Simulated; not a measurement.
**Ni3Ge: one candidate structure**

Aim: relax Ni3Ge from this start, Cu3Pd type (P4/mmm, No. 123), and see where it ends.

Program: an electronic-structure code. Level of theory: DFT PBE, scalar-relativistic, plane waves, PAW. These are calculated values, not measurements.

## Step 1: Starting point

It takes space group P4/mmm (No. 123, tetragonal). The conventional cell has a = 3.517 Å, b = 3.517 Å, c = 3.481 Å, α = 90.00°, β = 90.00°, γ = 90.00°. Ni (site symmetry mmm) has 8 Ni at 2.47 to 2.49 Å and 4 Ge at 2.47 Å as nearest neighbours. Around Ni (site symmetry 4/mmm) lie 8 Ni at 2.47 Å and 4 Ge at 2.49 Å. Around Ge (site symmetry 4/mmm) lie 12 Ni at 2.47 to 2.49 Å.

Structure file:

```
Ni Ge
1.0
     3.51723    0.00000    0.00000
     0.00000    3.51723    0.00000
     0.00000    0.00000    3.48108
Ni Ge
3 1
Direct
  0.00000 0.50000 0.50000
  0.50000 0.00000 0.50000
  0.50000 0.50000 0.00000
  0.00000 0.00000 0.00000
```

## Step 2: A first look at the start

File input.yaml:

```yaml
crystal:
  lattice:
    - [3.5172288709, 0.0, 0.0]
    - [0.0, 3.5172288709, 0.0]
    - [0.0, 0.0, 3.4810766672]
  atoms:
    - { symbol: Ni, position: [0.0, 0.5, 0.5], spin: 2.0 }
    - { symbol: Ni, position: [0.5, 0.0, 0.5], spin: 2.0 }
    - { symbol: Ni, position: [0.5, 0.5, 0.0], spin: 2.0 }
    - { symbol: Ge, position: [0.0, 0.0, 0.0] }
basis:
  ecutwfc: 420
kpoints:
  mp_grid: { grid: [6, 6, 6] }
hamiltonian:
  xc: pbe
scf:
  occupations: { method: gaussian, width: 0.1 }
  lower_state_search: "off"
output:
  forces: true
  stress: true
  eigenvalues: true
  populations: true
magnetization:
  spin_polarized: true
```

On the command line:

```console
> dft run input.yaml --threads 1 --pin off --max-ram 2560MiB --backend cpu --events-out ev --progress --plain --runs-dir out
```

Log, shortened:

```text
[...]
SCF converged after 16 iterations
Magnetization: 0.0000 μB (34.0000 up, 34.0000 down)
Absolute magnetization: 0.0000 μB (∫|ρ↑−ρ↓|, with the PAW one-centre terms)
Spin contamination: 0.0000 ħ² per cell (⟨S²⟩ above its minimum at these occupations)
Per-site moments (μB) at R_I (Å): [(1.658384060360647e-6, 1.0206519119980881), (1.6583840606774602e-6, 1.0206519119980881), (-1.6587103166405674e-6, 1.0206519119980881), (-3.2466239734658146e-8, 1.0206519119980881)]
Free energy (F): -21815.176723 eV
[...]
E sigma→0 (E₀):  -21815.172560 eV
Entropy (-TS):   -0.008327 eV (-2.082 meV/atom)
Fermi energy:    19.255996 eV
[...]
--- Forces (eV/Å), atoms counted from 1 ---
  atom   1  Ni     0.00000000     0.00000000     0.00000000
  atom   2  Ni     0.00000000     0.00000000     0.00000000
  atom   3  Ni     0.00000000     0.00000000     0.00000000
  atom   4  Ge    -0.00000000    -0.00000000     0.00000000
[...]
--- Stress (GPa, compression-positive) ---
       13.192798       0.000000       0.000000
        0.000000      13.192798       0.000000
        0.000000       0.000000      14.724606
  P = ⅓ Tr σ = 13.7034 GPa (137.034 kbar)
--- Band table (eV; the first three rows and the last of 80) ---
[...]
--- Löwdin populations: 4 sites ---
  site symbol       q [e]    m [muB]
     0     Ni     17.6284     0.0000
     1     Ni     17.6284     0.0000
     2     Ni     17.6304    -0.0000
     3     Ge     14.5022    -0.0000
  spilling = 0.008979 (of n_electrons = 68.000000)
```

It took 44 s on 1 thread of an x86-64 CPU, shared host; peak memory 0.43 GiB.

Site by site:

| atom | Löwdin electrons |
| --- | --- |
| Ni1 | 17.63 |
| Ni2 | 17.63 |
| Ni3 | 17.63 |
| Ge4 | 14.50 |

The Löwdin counts miss 0.61 of the 68 electrons, which the atomic orbitals do not span, so they are no charges.

From the probe: pressure 13.7 GPa, largest force 0.00 eV/Å, gap on this mesh none (metal). With stress or forces this large, a rough relaxation on a coarse mesh goes ahead of the careful one.

## Step 3: A loose first relaxation

File input.yaml:

```yaml
crystal:
  lattice:
    - [3.5172288709, 0.0, 0.0]
    - [0.0, 3.5172288709, 0.0]
    - [0.0, 0.0, 3.4810766672]
  atoms:
    - { symbol: Ni, position: [0.0, 0.5, 0.5] }
    - { symbol: Ni, position: [0.5, 0.0, 0.5] }
    - { symbol: Ni, position: [0.5, 0.5, 0.0] }
    - { symbol: Ge, position: [0.0, 0.0, 0.0] }
basis:
  ecutwfc: 420
kpoints:
  mp_grid: { grid: [6, 6, 6] }
hamiltonian:
  xc: pbe
scf:
  occupations: { method: gaussian, width: 0.1 }
  lower_state_search: "off"
output:
  forces: true
  stress: true
  eigenvalues: true
relax:
  adjacent_minimum: "off"
  f_tol: 0.04
  max_steps: 70
  cell: { stress_tol: 0.4 }
```

On the command line:

```console
> dft run input.yaml --threads 1 --pin off --max-ram 2560MiB --backend cpu --events-out ev --progress --plain --runs-dir out
```

Log:

```text
Warning: RAYON_NUM_THREADS=1 ignored (pool sized by the plan → 1); use --threads N
Engine: dft, x86_64-unknown-linux-gnu
Pseudopotentials: kind: paw
Pseudopotential: Ni, paw, valence charge 18, recommended cutoff 420 eV (normal), Ni.paw
Pseudopotential: Ge, paw, valence charge 14, recommended cutoff 420 eV (normal), Ge.paw
Functional definition: PBE
  parameter kappa = 0.804
  parameter beta = 0.06672455060314922
  exchange = pbe_x(kappa = kappa, mu = beta*pi^2/3)
  correlation = pbe_c(beta = beta)
Crystal: 4 atoms, lattice volume = 43.064 Å³
Basis set: ecut = 420 eV, 847 PW (Γ), exchange–correlation on 48×48×48 points (8 copies of the dense FFT grid, shifted against one another)
Bands: 41, of which v1, the nominal top of the filled ones, is band 34 counted from 1 (33 counted from 0)
Symmetry: 16 space group operations
Space group: P4/mmm (ITA 123), of the structure as read, at distance tolerance 3.5e-5 Å
k-points: 40 of 216
Non-local potential: Ni, projectors of the file, l = 0: 3, l = 1: 2, l = 2: 3, l = 3: 1
Non-local potential: Ge, projectors of the file, l = 0: 2, l = 1: 2, l = 2: 3, l = 3: 1
PAW form: soft (Blöchl's): semilocal exchange-correlation on the pseudo side does not see the compensation charge
PAW one-centre angular grid: Ni, 590 points (default); XC on 64 Gauss nodes
PAW one-centre angular grid: Ge, 590 points (default); XC on 64 Gauss nodes
Initial density: superposition of atomic densities (neutral atoms: chi_scale 0, normalization atom), corrected by the library's trained network
Initial wavefunctions: pseudopotential atomic-orbital guess
Functional: x = pbe(κ = 0.804, μ = 0.2195149727645171), c = pbe(β = 0.06672455060314922)
SCF iter   1: F=—  HF=-21815.177983 eV  |F-HF|=—  |Δ(HF+E_count)|=         —  Δρ=4.44e-3  dr2=7.73e-3  ethr=1.77e-3  ⟨swp⟩=5.6  Hψ=5259  notcnv=0  defer=17
preconditioner: auto → Kerker (q_TF=auto, 2.944 Å⁻¹)  [metal: Δε(μ)=0.042 eV  Ē_g=13.428 eV  σ=0.100 eV  W_gap=0.23  n_scr=18 (ndim 8)  ℏωp=37.5 eV  f_vac=0.000  D(μ)=1.68/eV (n_scr^D=18)]
SCF iter   2: F=—  HF=-21815.177375 eV  |F-HF|=—  |Δ(HF+E_count)|=   6.09e-4  Δρ=2.15e-3  dr2=2.58e-3  ethr=1.14e-5  ⟨swp⟩=2.0  Hψ=3275  notcnv=0  defer=17
SCF iter   3: F=—  HF=-21815.176923 eV  |F-HF|=—  |Δ(HF+E_count)|=   4.52e-4  Δρ=1.21e-3  dr2=7.98e-4  ethr=3.79e-6  ⟨swp⟩=2.4  Hψ=1983  notcnv=0  defer=17
SCF iter   4: F=—  HF=-21815.176749 eV  |F-HF|=—  |Δ(HF+E_count)|=   1.74e-4  Δρ=2.64e-4  dr2=4.28e-5  ethr=1.17e-6  ⟨swp⟩=2.1  Hψ=2026  notcnv=0  defer=17
SCF iter   5: F=—  HF=-21815.176726 eV  |F-HF|=—  |Δ(HF+E_count)|=   2.27e-5  Δρ=1.57e-4  dr2=5.93e-6  ethr=6.30e-8  ⟨swp⟩=2.0  Hψ=2380  notcnv=0  defer=17
SCF iter   6: F=—  HF=-21815.176723 eV  |F-HF|=—  |Δ(HF+E_count)|=   2.80e-6  Δρ=3.98e-5  dr2=5.41e-7  ethr=8.72e-9  ⟨swp⟩=2.0  Hψ=2438  notcnv=0  defer=17
SCF iter   7: F=—  HF=-21815.176723 eV  |F-HF|=—  |Δ(HF+E_count)|=   1.75e-8  Δρ=1.85e-5  dr2=1.08e-7  ethr=1.47e-10  ⟨swp⟩=8.0  Hψ=7126  notcnv=0
SCF iter   8: F=-21815.176723 eV  HF=-21815.176723 eV  |F-HF|=1.86e-9  |Δ(HF+E_count)|=   1.51e-8  Δρ=3.39e-6  dr2=4.14e-9  ethr=1.47e-10  ⟨swp⟩=4.2  Hψ=5242  notcnv=0
SCF 1 converged in 8 iterations: F = -21815.176723 eV  dr2 = 4.14e-9
relax step   1: F+E_penalty+E_count = -21815.17672337 eV  Δ(F+E_penalty+E_count) = +0.000e0 eV  max|allowed force component| = 2.840e-29 eV/Å  Δτ_max = 0.0000 Å  P = +13.703 GPa  Ω = 43.064 Å³  (8 SCF iters, dr2 threshold 1.00e-7 eV, accepted)
Crystal: 4 atoms, lattice volume = 44.513 Å³
Basis set: ecut = 420 eV, 879 PW (Γ), exchange–correlation on 48×48×48 points (8 copies of the dense FFT grid, shifted against one another)
Initial density: handed on by an earlier stage of this run
Initial wavefunctions: those handed on with the density
iter 1 solved again at ethr=4.23e-6 eV; its pass at ethr=3.10e-3 eV (dr2=2.88e-3 eV) is discarded
SCF iter   1: F=—  HF=-21815.265427 eV  |F-HF|=—  |Δ(HF+E_count)|=         —  Δρ=2.94e-3  dr2=2.91e-3  ethr=4.23e-6  ⟨swp⟩=2.0  Hψ=8757  notcnv=0
preconditioner: auto → Kerker (q_TF=auto, 2.928 Å⁻¹)  [metal: Δε(μ)=0.027 eV  Ē_g=13.188 eV  σ=0.100 eV  W_gap=0.15  n_scr=18 (ndim 8)  ℏωp=36.9 eV  f_vac=0.000  D(μ)=1.75/eV (n_scr^D=18)]
SCF iter   2: F=—  HF=-21815.264821 eV  |F-HF|=—  |Δ(HF+E_count)|=   6.06e-4  Δρ=1.27e-3  dr2=9.57e-4  ethr=4.23e-6  ⟨swp⟩=1.1  Hψ=1677  notcnv=0
SCF iter   3: F=—  HF=-21815.264517 eV  |F-HF|=—  |Δ(HF+E_count)|=   3.04e-4  Δρ=4.90e-4  dr2=1.98e-4  ethr=1.41e-6  ⟨swp⟩=1.9  Hψ=1794  notcnv=0
SCF iter   4: F=—  HF=-21815.264389 eV  |F-HF|=—  |Δ(HF+E_count)|=   1.29e-4  Δρ=3.28e-4  dr2=5.08e-5  ethr=2.91e-7  ⟨swp⟩=2.1  Hψ=2382  notcnv=0
SCF iter   5: F=—  HF=-21815.264377 eV  |F-HF|=—  |Δ(HF+E_count)|=   1.21e-5  Δρ=4.02e-5  dr2=8.18e-7  ethr=7.47e-8  ⟨swp⟩=2.0  Hψ=1977  notcnv=0
SCF iter   6: F=-21815.264376 eV  HF=-21815.264376 eV  |F-HF|=1.52e-7  |Δ(HF+E_count)|=   9.15e-8  Δρ=2.82e-5  dr2=2.06e-7  ethr=5.88e-10  ⟨swp⟩=5.2  Hψ=6930  notcnv=0
SCF 2 converged in 6 iterations: F = -21815.264376 eV  dr2 = 2.06e-7
relax step   2: F+E_penalty+E_count = -21815.26437630 eV  Δ(F+E_penalty+E_count) = -8.765e-2 eV  max|allowed force component| = 6.153e-29 eV/Å  Δτ_max = 0.0000 Å  P = +5.899 GPa  Ω = 44.513 Å³  energy of the carried Pulay correction = -6.653e-4 eV  (6 SCF iters, dr2 threshold 4.00e-7 eV, accepted)
Crystal: 4 atoms, lattice volume = 45.677 Å³
Basis set: ecut = 420 eV, 895 PW (Γ), exchange–correlation on 48×48×48 points (8 copies of the dense FFT grid, shifted against one another)
iter 1 solved again at ethr=2.70e-6 eV; its pass at ethr=3.10e-3 eV (dr2=1.84e-3 eV) is discarded
SCF iter   1: F=—  HF=-21815.288171 eV  |F-HF|=—  |Δ(HF+E_count)|=         —  Δρ=2.34e-3  dr2=1.87e-3  ethr=2.70e-6  ⟨swp⟩=2.0  Hψ=8899  notcnv=0
preconditioner: auto → Kerker (q_TF=auto, 2.915 Å⁻¹)  [metal: Δε(μ)=0.040 eV  Ē_g=12.997 eV  σ=0.100 eV  W_gap=0.22  n_scr=18 (ndim 8)  ℏωp=36.4 eV  f_vac=0.000  D(μ)=1.81/eV (n_scr^D=18)]
SCF iter   2: F=—  HF=-21815.287791 eV  |F-HF|=—  |Δ(HF+E_count)|=   3.80e-4  Δρ=1.03e-3  dr2=6.28e-4  ethr=2.70e-6  ⟨swp⟩=1.1  Hψ=1642  notcnv=0
SCF iter   3: F=—  HF=-21815.287594 eV  |F-HF|=—  |Δ(HF+E_count)|=   1.97e-4  Δρ=3.51e-4  dr2=1.13e-4  ethr=9.23e-7  ⟨swp⟩=1.9  Hψ=1787  notcnv=0
SCF iter   4: F=—  HF=-21815.287458 eV  |F-HF|=—  |Δ(HF+E_count)|=   1.36e-4  Δρ=2.61e-4  dr2=3.14e-5  ethr=1.67e-7  ⟨swp⟩=2.0  Hψ=2330  notcnv=0
SCF iter   5: F=—  HF=-21815.287451 eV  |F-HF|=—  |Δ(HF+E_count)|=   6.89e-6  Δρ=3.37e-5  dr2=4.17e-7  ethr=4.61e-8  ⟨swp⟩=2.0  Hψ=2133  notcnv=0
SCF iter   6: F=-21815.287451 eV  HF=-21815.287451 eV  |F-HF|=1.90e-7  |Δ(HF+E_count)|=   1.18e-7  Δρ=2.31e-5  dr2=1.51e-7  ethr=5.88e-10  ⟨swp⟩=5.4  Hψ=6936  notcnv=0
SCF 3 converged in 6 iterations: F = -21815.287451 eV  dr2 = 1.51e-7
relax step   3: F+E_penalty+E_count = -21815.28745096 eV  Δ(F+E_penalty+E_count) = -2.307e-2 eV  max|allowed force component| = 3.708e-29 eV/Å  Δτ_max = 0.0000 Å  P = +0.589 GPa  Ω = 45.677 Å³  energy of the carried Pulay correction = -1.184e-3 eV  (6 SCF iters, dr2 threshold 4.00e-7 eV, accepted)
Crystal: 4 atoms, lattice volume = 45.794 Å³
iter 1 solved again at ethr=7.14e-8 eV; its pass at ethr=3.10e-3 eV (dr2=4.86e-5 eV) is discarded
SCF iter   1: F=—  HF=-21815.287831 eV  |F-HF|=—  |Δ(HF+E_count)|=         —  Δρ=3.20e-4  dr2=2.99e-5  ethr=7.14e-8  ⟨swp⟩=3.0  Hψ=8043  notcnv=0
preconditioner: auto → Kerker (q_TF=auto, 2.914 Å⁻¹)  [metal: Δε(μ)=0.046 eV  Ē_g=12.967 eV  σ=0.100 eV  W_gap=0.25  n_scr=18 (ndim 8)  ℏωp=36.4 eV  f_vac=0.000  D(μ)=1.82/eV (n_scr^D=18)]
SCF iter   2: F=—  HF=-21815.287725 eV  |F-HF|=—  |Δ(HF+E_count)|=   1.06e-4  Δρ=1.43e-4  dr2=8.67e-6  ethr=4.40e-8  ⟨swp⟩=1.0  Hψ=1640  notcnv=0
SCF iter   3: F=—  HF=-21815.287722 eV  |F-HF|=—  |Δ(HF+E_count)|=   2.35e-6  Δρ=4.18e-5  dr2=1.23e-6  ethr=1.27e-8  ⟨swp⟩=1.7  Hψ=1702  notcnv=0
SCF iter   4: F=—  HF=-21815.287722 eV  |F-HF|=—  |Δ(HF+E_count)|=   3.12e-7  Δρ=2.90e-5  dr2=4.31e-7  ethr=1.81e-9  ⟨swp⟩=2.0  Hψ=2300  notcnv=0
iter 5 did not close the SCF: its close was put off for the readings that it lacked (scf_convergence_deferred on its scf_iter line)
SCF iter   5: F=-21815.287722 eV  HF=-21815.287722 eV  |F-HF|=2.42e-8  |Δ(HF+E_count)|=   9.40e-8  Δρ=7.94e-6  dr2=2.28e-8  ethr=6.33e-10  ⟨swp⟩=2.0  Hψ=1996  notcnv=0
SCF iter   6: F=-21815.287722 eV  HF=-21815.287722 eV  |F-HF|=9.20e-10  |Δ(HF+E_count)|=  8.37e-11  Δρ=1.60e-6  dr2=1.07e-9  ethr=3.35e-11  ⟨swp⟩=2.1  Hψ=5297  notcnv=0
SCF 4 converged in 6 iterations: F = -21815.287722 eV  dr2 = 1.07e-9
relax step   4: F+E_penalty+E_count = -21815.28772207 eV  Δ(F+E_penalty+E_count) = -2.711e-4 eV  max|allowed force component| = 2.445e-29 eV/Å  Δτ_max = 0.0000 Å  P = +0.093 GPa  Ω = 45.794 Å³  energy of the carried Pulay correction = -1.237e-3 eV  (6 SCF iters, dr2 threshold 4.00e-7 eV, accepted)
Initial wavefunctions: pseudopotential atomic-orbital guess (no wavefunctions were taken with the density)
iter 1 solved again at ethr=6.80e-8 eV; its pass at ethr=3.10e-3 eV (dr2=4.62e-5 eV) is discarded
SCF iter   1: F=—  HF=-21815.285898 eV  |F-HF|=—  |Δ(HF+E_count)|=         —  Δρ=1.73e-3  dr2=2.93e-5  ethr=6.80e-8  ⟨swp⟩=3.0  Hψ=10074  notcnv=0
preconditioner: auto → Kerker (q_TF=auto, 2.914 Å⁻¹)  [metal: Δε(μ)=0.045 eV  Ē_g=12.965 eV  σ=0.100 eV  W_gap=0.25  n_scr=18 (ndim 8)  ℏωp=36.4 eV  f_vac=0.000  D(μ)=1.82/eV (n_scr^D=18)]
SCF iter   2: F=—  HF=-21815.288022 eV  |F-HF|=—  |Δ(HF+E_count)|=   2.12e-3  Δρ=8.84e-4  dr2=7.72e-6  ethr=4.31e-8  ⟨swp⟩=1.0  Hψ=1640  notcnv=0
SCF iter   3: F=—  HF=-21815.288759 eV  |F-HF|=—  |Δ(HF+E_count)|=   7.37e-4  Δρ=1.44e-5  dr2=1.35e-8  ethr=1.13e-8  ⟨swp⟩=1.0  Hψ=1640  notcnv=0
SCF iter   4: F=—  HF=-21815.288762 eV  |F-HF|=—  |Δ(HF+E_count)|=   3.12e-6  Δρ=3.81e-6  dr2=3.43e-9  ethr=1.98e-11  ⟨swp⟩=2.0  Hψ=2814  notcnv=0
iter 5 did not close the SCF: its close was put off for the readings that it lacked (scf_convergence_deferred on its scf_iter line)
SCF iter   5: F=-21815.288762 eV  HF=-21815.288762 eV  |F-HF|=3.57e-10  |Δ(HF+E_count)|=   1.22e-9  Δρ=1.69e-6  dr2=6.67e-10  ethr=5.04e-12  ⟨swp⟩=2.0  Hψ=2395  notcnv=0
SCF iter   6: F=-21815.288762 eV  HF=-21815.288762 eV  |F-HF|=1.24e-10  |Δ(HF+E_count)|=  1.82e-11  Δρ=5.46e-7  dr2=8.72e-11  ethr=1.00e-12  ⟨swp⟩=2.9  Hψ=5620  notcnv=0
SCF 5 converged in 6 iterations: F = -21815.288762 eV  dr2 = 8.72e-11
relax step   5: F+E_penalty+E_count = -21815.28876209 eV  Δ(F+E_penalty+E_count) = -1.040e-3 eV  max|allowed force component| = 2.386e-29 eV/Å  Δτ_max = 0.0000 Å  P = +0.084 GPa  Ω = 45.794 Å³  stress off target by 1.30e-1 GPa  SCF on the basis re-selected at this cell (its energy is not comparable with the rows above)  (6 SCF iters)
basis re-selected at this cell: Δ(F+E_penalty+E_count) = -1.040e-3 eV, ΔP = -0.009 GPa vs the last step (what re-selecting the basis moved, of the pressure what is left beyond the Pulay correction that the steps carried, after the strain that the cell walked since its last selection, with what the two solves' SCF thresholds leave and, on support functions, any second-order correction that the steps lacked; it is no measure of the basis error at this ecutwfc). This SCF's stress stands 1.30e-1 GPa from its target on what of the cell is left free (relax.cell.stress_tol is 4.00e-1 GPa) and its largest allowed force component is 2.39e-29 eV/Å (relax.f_tol is 4.00e-2 eV/Å): within both
SCF converged after 6 iterations
Free energy (F): -21815.288762 eV
Harris-Foulkes:  -21815.288762 eV  (|F-HF|=1.24e-10)
Internal energy: -21815.279677 eV  (E = F + TS)
E sigma→0 (E₀):  -21815.284219 eV
Entropy (-TS):   -0.009085 eV (-2.271 meV/atom)
Fermi energy:    17.844330 eV
--- Per-component energies (eV) ---
  E_band       = -886.733390
  E_kinetic    = 964.990123
  E_local      = -12402.577650  (includes V_loc(G=0)·N_el)
  E_nonlocal   = 2333.839279
  E_hartree    = 5258.381504
  E_xc         = -331.452418
  E_vxc        = -394.845386  (∫ρ·V_xc dr)
  E_paw        = -6917.948893  (= ΣΔE_a)
  E_vpaw       = -1904.903245  (= ΣTr[D̂ρ^β])
  E_aug_tail   = 0.001683  (compensation charges beyond the density's cutoff)
  E_ewald      = -10720.513305
  E_smearing   = -0.009085  (= −TS)
  E_closure    = 0.000000  (closes the sum)
  Σ components = -21815.288762   (vs F -21815.288762, Δ=0.00e0)
--- Forces (eV/Å), atoms counted from 1 ---
  atom   1  Ni     0.00000000     0.00000000     0.00000000
  atom   2  Ni     0.00000000     0.00000000     0.00000000
  atom   3  Ni     0.00000000     0.00000000     0.00000000
  atom   4  Ge    -0.00000000    -0.00000000     0.00000000
  max |Σ_I F_I| component: 8.60e-29 eV/Å
--- Stress (GPa, compression-positive) ---
        0.061436       0.000000       0.000000
        0.000000       0.061436       0.000000
        0.000000       0.000000       0.130024
  P = ⅓ Tr σ = 0.0843 GPa (0.843 kbar)
--- Band table (eV; the first three rows and the last of 40) ---
  k-point 0: bands = ["-85.2030", "-85.1760", "-85.1754", "-45.6708", "-45.6706", "-45.6706", "-45.6279", "-45.6275", "-45.6275", "-45.4838", "-45.4838", "-45.4832", "-6.8385", "-6.8385", "-6.8260", "-6.8260", "-6.8259", "5.5675", "13.1630", "14.2115", "14.2124", "14.6177", "14.6181", "14.6181", "16.4540", "16.4540", "16.4561", "16.8885", "16.8885", "16.8985", "17.2633", "17.2658", "17.5555", "17.8605", "17.8626", "17.8626", "21.4295", "24.4504", "24.4580", "28.0549", "28.0549"]
  k-point 1: bands = ["-85.2014", "-85.1770", "-85.1760", "-45.6667", "-45.6667", "-45.6658", "-45.6287", "-45.6287", "-45.6283", "-45.4890", "-45.4863", "-45.4863", "-6.8375", "-6.8329", "-6.8262", "-6.8262", "-6.8257", "5.8681", "13.0192", "13.7671", "14.4151", "14.5556", "14.5556", "14.6899", "15.9534", "15.9534", "16.2329", "16.3735", "17.1078", "17.1078", "17.2003", "17.2591", "17.4344", "17.8608", "18.4840", "18.4840", "22.0582", "24.4520", "25.5629", "27.2224", "27.2224"]
  k-point 2: bands = ["-85.1973", "-85.1811", "-85.1760", "-45.6576", "-45.6576", "-45.6546", "-45.6326", "-45.6326", "-45.6289", "-45.5017", "-45.4916", "-45.4916", "-6.8356", "-6.8264", "-6.8264", "-6.8252", "-6.8215", "6.6840", "11.3856", "13.9535", "14.3681", "14.3681", "14.8608", "14.9234", "15.7715", "15.7715", "15.9819", "16.1814", "16.8208", "16.8208", "16.8724", "17.0327", "17.3110", "17.8615", "20.0268", "20.0268", "22.2305", "24.4592", "25.0093", "25.0093", "25.5767"]
  k-point 39: bands = ["-85.1850", "-85.1850", "-85.1842", "-45.6923", "-45.6920", "-45.6920", "-45.6151", "-45.5845", "-45.5839", "-45.5839", "-45.4560", "-45.4554", "-6.8373", "-6.8373", "-6.8371", "-6.8050", "-6.8049", "9.0121", "13.9088", "13.9088", "13.9089", "14.1295", "14.1322", "14.1322", "15.7722", "15.7742", "15.7742", "16.5551", "16.5551", "16.5559", "16.7281", "16.7306", "17.3413", "17.6401", "17.6401", "17.6412", "18.3992", "21.8358", "21.8358", "21.8383", "34.6077"]
--- Relaxed structure (4 steps of the walk, 4 accepted, 1 SCFs on fresh bases) ---
  F+E_penalty+E_count = -21815.28876209 eV   max|allowed force component| = 2.386e-29 eV/Å   (the final SCF, on the basis selected at the relaxed cell)
  cell:  # Å, volume = 45.7937 Å³
    - [3.5783177108459845, -3.865148298680811e-34, 0.0]
    - [-3.865148298680811e-34, 3.5783177108459845, 0.0]
    - [0.0, 0.0, 3.576412227191941]
  atoms:
    - { symbol: Ni, position: [9.357890268483396e-37, 0.5, 0.49999999999999994] }
    - { symbol: Ni, position: [0.5, -1.844841224358161e-36, 0.49999999999999994] }
    - { symbol: Ni, position: [0.5, 0.5, 0.0] }
    - { symbol: Ge, position: [-9.224206121790804e-36, 1.4972624429573478e-36, 0.0] }
```

It took 61 s on 1 thread of an x86-64 CPU, shared host; peak memory 0.39 GiB.

Step by step:

```
step  energy from step 1 (eV/cell)  largest force component (eV/Å)  pressure (GPa)  volume (Å³)
   1                        0.0000                          0.0000           13.70        43.06
   2                       -0.0877                          0.0000            5.90        44.51
   3                       -0.1107                          0.0000            0.59        45.68
   4                       -0.1110                          0.0000            0.09        45.79
   5                       -0.1120                          0.0000            0.08        45.79
```

Step 1 is the start. Step 5 repeats the geometry before it on a plane-wave basis chosen anew for that cell, so its energy need not be comparable with the rows above.

|  | before | after | change |
| --- | --- | --- | --- |
| a (Å) | 3.517 | 3.578 | +1.7 % |
| b (Å) | 3.517 | 3.578 | +1.7 % |
| c (Å) | 3.481 | 3.576 | +2.7 % |
| volume (Å³/atom) | 10.77 | 11.45 | +6.3 % |
| shortest distance (Å) | 2.474 | 2.530 | +2.2 % |
| space group (0.01 Å) | P4/mmm | Pm-3m | changed |

The run keeps the 16 symmetry operations of the start, so it could not have lowered the symmetry.

(Part 1 of 2 ends here.)
